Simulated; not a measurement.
# CoPb3: a scan of the volume, part 4 of 4

This session on CoPb3 sets out to follow energy and moments against volume.

DFT PBEsol, scalar-relativistic, plane waves, PAW.

## 8. V/V0 = 1.18, start: antiferromagnetic, doubled cell, propagation vector (0, 0, 1/2)

The input, input.yaml:

```yaml
crystal:
  lattice:
    - [4.8682308659, 0.0, 0.0]
    - [0.0, 4.8682308659, 0.0]
    - [0.0, 0.0, 9.7364617319]
  atoms:
    - { symbol: Pb, position: [1.0, 0.5, 0.25] }
    - { symbol: Pb, position: [0.5, 0.0, 0.25] }
    - { symbol: Pb, position: [0.5, 0.5, 1.0] }
    - { symbol: Co, position: [0.0, 1.0, 1.0], spin: 2.0 }
    - { symbol: Pb, position: [1.0, 0.5, 0.75] }
    - { symbol: Pb, position: [0.5, 0.0, 0.75] }
    - { symbol: Pb, position: [0.5, 0.5, 0.5] }
    - { symbol: Co, position: [0.0, 1.0, 0.5], spin: -2.0 }
basis:
  ecutwfc: 420
kpoints:
  mp_grid: { grid: [10, 10, 5] }
hamiltonian:
  xc: pbesol
scf:
  occupations: { method: gaussian, width: 0.1 }
  lower_state_search: "off"
output:
  forces: true
  stress: true
  eigenvalues: true
  populations: true
  write_density: true
  write_potential: true
  elf: true
  volumetric_format: npy
magnetization:
  spin_polarized: true
```

Run with:

```sh
> dft run input.yaml --threads 1 --pin off --max-ram 2560MiB --backend cpu --events-out ev --progress --plain --runs-dir out
```

Log:

```text
[... 62 lines left out ...]
SCF 1 converged in 31 iterations: F = -80710.134656 eV  dr2 = 4.42e-8
SCF converged after 31 iterations
Magnetization: 0.0000 μB (59.0000 up, 59.0000 down)
Absolute magnetization: 4.2495 μB (∫|ρ↑−ρ↓|, with the PAW one-centre terms)
Spin contamination: 1.9441 ħ² per cell (⟨S²⟩ above its minimum at these occupations)
Per-site moments (μB) at R_I (Å): [(-1.2587207765959549e-15, 1.4199731112845637), (-1.2460565048190053e-15, 1.4199731112845637), (-0.030047111191659842, 1.4199731112845637), (1.9316359202028444, 1.4199731112845637), (1.2602298935706832e-15, 1.4199731112845637), (1.2475656217937315e-15, 1.4199731112845637), (0.030047111191659842, 1.4199731112845637), (-1.9316359202028444, 1.4199731112845637)]
Free energy (F): -80710.134656 eV
Harris-Foulkes:  -80710.134657 eV  (|F-HF|=3.71e-8)
Internal energy: -80710.095552 eV  (E = F + TS)
E sigma→0 (E₀):  -80710.115104 eV
Entropy (-TS):   -0.039104 eV (-4.888 meV/atom)
Fermi energy:    9.755652 eV
--- Per-component energies (eV) ---
  E_band       = -1071.554581
  E_kinetic    = 2620.053059
  E_local      = -14266.428407  (includes V_loc(G=0)·N_el)
  E_nonlocal   = 3051.070696
  E_hartree    = 5863.001242
  E_xc         = -1614.520848
  E_vxc        = -1185.547192  (∫ρ·V_xc dr)
  E_paw        = -64517.130146  (= ΣΔE_a)
  E_vpaw       = -3016.728853  (= ΣTr[D̂ρ^β])
  E_aug_tail   = 0.000606  (compensation charges beyond the density's cutoff)
  E_ewald      = -11846.891294
  E_core_change = 0.749538  (= ΣΔE_core)
  E_smearing   = -0.039104  (= −TS)
  E_closure    = 0.000000  (closes the sum)
  Σ components = -80710.134656   (vs F -80710.134656, Δ=0.00e0)
--- Forces (eV/Å), atoms counted from 1 ---
  atom   1  Pb     0.00000000    -0.00000000    -0.00000000
  atom   2  Pb     0.00000000     0.00000000    -0.00000000
  atom   3  Pb     0.00000000     0.00000000     0.00000000
  atom   4  Co    -0.00000000     0.00000000     0.00000000
  atom   5  Pb     0.00000000    -0.00000000     0.00000000
  atom   6  Pb     0.00000000    -0.00000000     0.00000000
  atom   7  Pb    -0.00000000    -0.00000000     0.00000000
  atom   8  Co    -0.00000000     0.00000000     0.00000000
  max |Σ_I F_I| component: 5.55e-28 eV/Å
--- Stress (GPa, compression-positive) ---
       -6.400862       0.000000       0.000000
        0.000000      -6.400862       0.000000
        0.000000       0.000000      -6.500692
  P = ⅓ Tr σ = -6.4341 GPa (-64.341 kbar)
--- Band table (eV; the first three rows and the last of 126) ---
  k-point 0 ↑: bands = ["-85.5013", "-83.3980", "-48.9876", "-48.9876", "-48.8880", "-46.8991", "-46.8991", "-46.8733", "-7.2600", "-7.2573", "-7.2573", "-7.2444", "-7.2386", "-7.1353", "-7.0896", "-7.0834", "-7.0733", "-7.0597", "-7.0597", "-7.0237", "-7.0237", "-7.0126", "-6.9852", "-6.9674", "-6.9577", "-6.9577", "-6.9499", "-6.9460", "-6.9460", "-6.9227", "-6.9219", "-6.9195", "-6.8972", "-6.8115", "-6.7931", "-6.7930", "-6.7898", "-6.7898", "-1.2940", "-0.1993", "0.8675", "3.3638", "3.3652", "3.5518", "7.2801", "7.2801", "7.2831", "7.4356", "7.6288", "7.6288", "7.8047", "7.9541", "8.4226", "8.6830", "8.6830", "9.0850", "9.7754", "9.8458", "9.9229", "9.9393", "9.9393", "9.9489", "9.9489", "10.8806", "11.4158", "12.4866", "12.4866", "12.4889", "13.7402", "13.7402", "13.7510", "14.4375", "14.4375", "14.4864"]
  k-point 1 ↑: bands = ["-85.5013", "-83.3980", "-48.9876", "-48.9876", "-48.8880", "-46.8991", "-46.8991", "-46.8733", "-7.2586", "-7.2471", "-7.2471", "-7.2460", "-7.2313", "-7.1501", "-7.1113", "-7.1113", "-7.0884", "-7.0770", "-7.0764", "-7.0014", "-6.9972", "-6.9809", "-6.9809", "-6.9660", "-6.9581", "-6.9581", "-6.9511", "-6.9349", "-6.9349", "-6.9254", "-6.9218", "-6.9213", "-6.8834", "-6.8170", "-6.8019", "-6.8019", "-6.7931", "-6.7930", "-1.2343", "-0.4216", "1.1894", "3.1156", "3.3803", "3.5322", "7.3228", "7.3228", "7.4032", "7.4357", "7.6314", "7.6314", "7.8186", "7.9791", "8.3262", "8.5489", "8.5489", "9.0748", "9.6313", "9.6313", "9.8382", "9.9229", "10.0313", "10.5124", "10.5124", "11.0697", "11.4698", "12.3157", "12.3750", "12.3750", "13.3299", "13.4011", "13.6257", "13.6257", "14.2399", "14.2399"]
  k-point 2 ↑: bands = ["-85.5013", "-83.3980", "-48.9876", "-48.9876", "-48.8880", "-46.8991", "-46.8991", "-46.8733", "-7.2548", "-7.2500", "-7.2174", "-7.2174", "-7.2107", "-7.1808", "-7.1706", "-7.1706", "-7.0852", "-7.0810", "-7.0589", "-7.0310", "-6.9685", "-6.9630", "-6.9630", "-6.9630", "-6.9595", "-6.9595", "-6.9539", "-6.9425", "-6.9213", "-6.9210", "-6.8874", "-6.8874", "-6.8568", "-6.8365", "-6.8365", "-6.8328", "-6.7931", "-6.7930", "-1.0575", "-0.7734", "1.8251", "2.5229", "3.4248", "3.4828", "7.4056", "7.4056", "7.4357", "7.5953", "7.6401", "7.6401", "7.8799", "8.0211", "8.1186", "8.3302", "8.3302", "9.0568", "9.5284", "9.5284", "9.8385", "9.9229", "10.7193", "11.2192", "11.2192", "11.3874", "11.6299", "11.9249", "11.9249", "11.9836", "12.3310", "12.6034", "13.6175", "13.6175", "13.8784", "13.8784"]
  k-point 62 ↓: bands = ["-85.5013", "-83.3980", "-48.9877", "-48.9877", "-48.8880", "-46.8991", "-46.8991", "-46.8733", "-7.1519", "-7.1519", "-7.1480", "-7.1455", "-7.1455", "-7.1276", "-7.1048", "-7.1048", "-7.0859", "-7.0855", "-7.0819", "-7.0819", "-7.0673", "-7.0525", "-6.9897", "-6.9707", "-6.9680", "-6.9680", "-6.9605", "-6.9605", "-6.9456", "-6.9276", "-6.9173", "-6.9166", "-6.8765", "-6.8638", "-6.8638", "-6.8427", "-6.8401", "-6.8401", "1.3168", "1.5214", "1.5214", "1.5264", "1.6509", "1.6509", "5.9536", "6.2340", "6.3262", "7.1806", "7.2238", "7.2238", "7.5874", "7.7333", "7.7333", "7.8401", "8.1975", "8.5413", "8.5413", "9.4009", "9.7160", "9.7530", "9.7530", "9.9122", "10.1102", "10.8218", "12.6232", "13.4291", "13.4291", "14.0380", "14.7517", "14.7517", "15.7290", "15.7770", "15.8097", "16.2236"]
--- Löwdin populations: 8 sites ---
  site symbol       q [e]    m [muB]
     0     Pb     14.0883     0.0000
     1     Pb     14.0883     0.0000
     2     Pb     14.1261    -0.0593
     3     Co     16.4830     1.9485
     4     Pb     14.0883     0.0000
     5     Pb     14.0883     0.0000
     6     Pb     14.1261     0.0593
     7     Co     16.4830    -1.9485
  spilling = 0.003632 (of n_electrons = 118.000000)
```

Run time: 1.7 min. Hardware: 1 thread of Intel Xeon 6975P-C (Granite Rapids), shared host; peak memory 1.4 GiB.

Per atom:

| atom | moment in the atom's sphere (μB) | Löwdin electrons |
| --- | --- | --- |
| Pb1 | 0.00 | 14.09 |
| Pb2 | 0.00 | 14.09 |
| Pb3 | -0.03 | 14.13 |
| Co4 | 1.93 | 16.48 |
| Pb5 | 0.00 | 14.09 |
| Pb6 | 0.00 | 14.09 |
| Pb7 | 0.03 | 14.13 |
| Co8 | -1.93 | 16.48 |

The Löwdin counts miss 0.43 of the 118 electrons, which the atomic orbitals do not span, so they are no charges.

Density in a lattice plane of the grid's cell (edges 4.87 and 9.74 Å, at 0.000 of the third edge), which holds Pb and Co.

Ten even steps from '0' (0.04 e/Å³) to '9' (57.22 e/Å³):
```
100000000000
000000000000
000000000000
000000000000
000001110000
000000000000
000000000000
000000000000
100000000000
920000000002
100000000000
000000000000
000000000000
000000000000
000001110000
000000000000
000000000000
000000000000
100000000000
920000000002
```
Columns run along the first of these edges and rows up along the second, over one cell in 12 and 20 even steps from the bottom left corner. Atoms in the plane (fractional): Pb at (0.50, 0.25), Co at (0.00, 1.00), Pb at (0.50, 0.75), Co at (0.00, 0.50).

ELF in the same plane.

Ten even steps from ' ' (0.00) to '@' (0.98):
```
**==::::..........::::==
......::::::::::::::....
....::::----==----::::..
....::--==::..::==--::..
....::----      ----::..
....::--==::..::==--::..
....::::----==----::::..
......::::::::::::::....
**==::::..........::::==
@@##::......  ......::##
**==::::..........::::==
......::::::::::::::....
....::::----==----::::..
....::--==::..::==--::..
....::----      ----::..
....::--==::..::==--::..
....::::----==----::::..
......::::::::::::::....
**==::::..........::::==
@@%%::......  ......::%%
```
Columns run along the first of these edges and rows up along the second, over one cell in 12 and 20 even steps from the bottom left corner. Atoms in the plane (fractional): Pb at (0.50, 0.25), Co at (0.00, 1.00), Pb at (0.50, 0.75), Co at (0.00, 0.50).

Both are smooth fields of the valence electrons: close to the nuclei they are not physical.

Spin density (up less down) in a lattice plane of the grid's cell (edges 4.87 and 9.74 Å, at 0.000 of the third edge), which holds Pb and Co.

Ten even steps from ' ' (-6.88 e/Å³) to '@' (7.68 e/Å³):
```
++======================
========================
========================
========================
========================
========================
========================
========================
--======================
  --==================--
--======================
========================
========================
========================
========================
========================
========================
========================
++======================
@@++==================++
```
Columns run along the first of these edges and rows up along the second, over one cell in 12 and 20 even steps from the bottom left corner. Atoms in the plane (fractional): Pb at (0.50, 0.25), Co at (0.00, 1.00), Pb at (0.50, 0.75), Co at (0.00, 0.50).

This run gives -10088.7644 eV/atom at zero smearing, pressure -6.43 GPa and no gap on the mesh. Site moments in spheres: Co +1.93, Co -1.93 μB; cell moment 0.00 μB.

## 9. The sweep of the volume side by side

The cell is scaled evenly at fixed fractional positions; V0 is the volume of the base cell. Start: antiferromagnetic, doubled cell, propagation vector (0, 0, 1/2). Site moments are spin moments in atom-centred spheres that scale with the neighbour distance.

| V/V0 | energy above the lowest (meV/atom) | pressure (GPa) | cell moment (μB) | site moments (μB) |
| --- | --- | --- | --- | --- |
| 0.80 | 271 | 21.9 | 0.00 | Co +1.10, Co -1.10 |
| 0.86 | 117 | 12.6 | 0.00 | Co +1.34, Co -1.34 |
| 0.92 | 33.8 | 6.0 | 0.00 | Co +1.52, Co -1.52 |
| 0.96 | 7.83 | 2.7 | 0.00 | Co +1.61, Co -1.61 |
| 1.00 | 0.00 | 0.0 | 0.00 | Co +1.69, Co -1.69 |
| 1.04 | 6.59 | -2.1 | 0.00 | Co +1.75, Co -1.75 |
| 1.10 | 37.0 | -4.4 | 0.00 | Co +1.84, Co -1.84 |
| 1.18 | 104 | -6.4 | 0.00 | Co +1.93, Co -1.93 |

## 10. Results

This closing draws on all 4 parts.

| quantity | value |
| --- | --- |
| lowest point, start “antiferromagnetic, doubled cell, propagation vector (0, 0, 1/2)” | V/V0 = 1.00 |

For the start “antiferromagnetic, doubled cell, propagation vector (0, 0, 1/2)” the lowest point lies at V/V0 = 1.00. The pressure passes through zero near V/V0 = 1.000, about 24.45 Å³/atom. The largest site moment goes from 1.10 μB at the smallest volume to 1.93 μB at the largest, growing as the bands narrow. Spin-orbit coupling is left out for Pb.
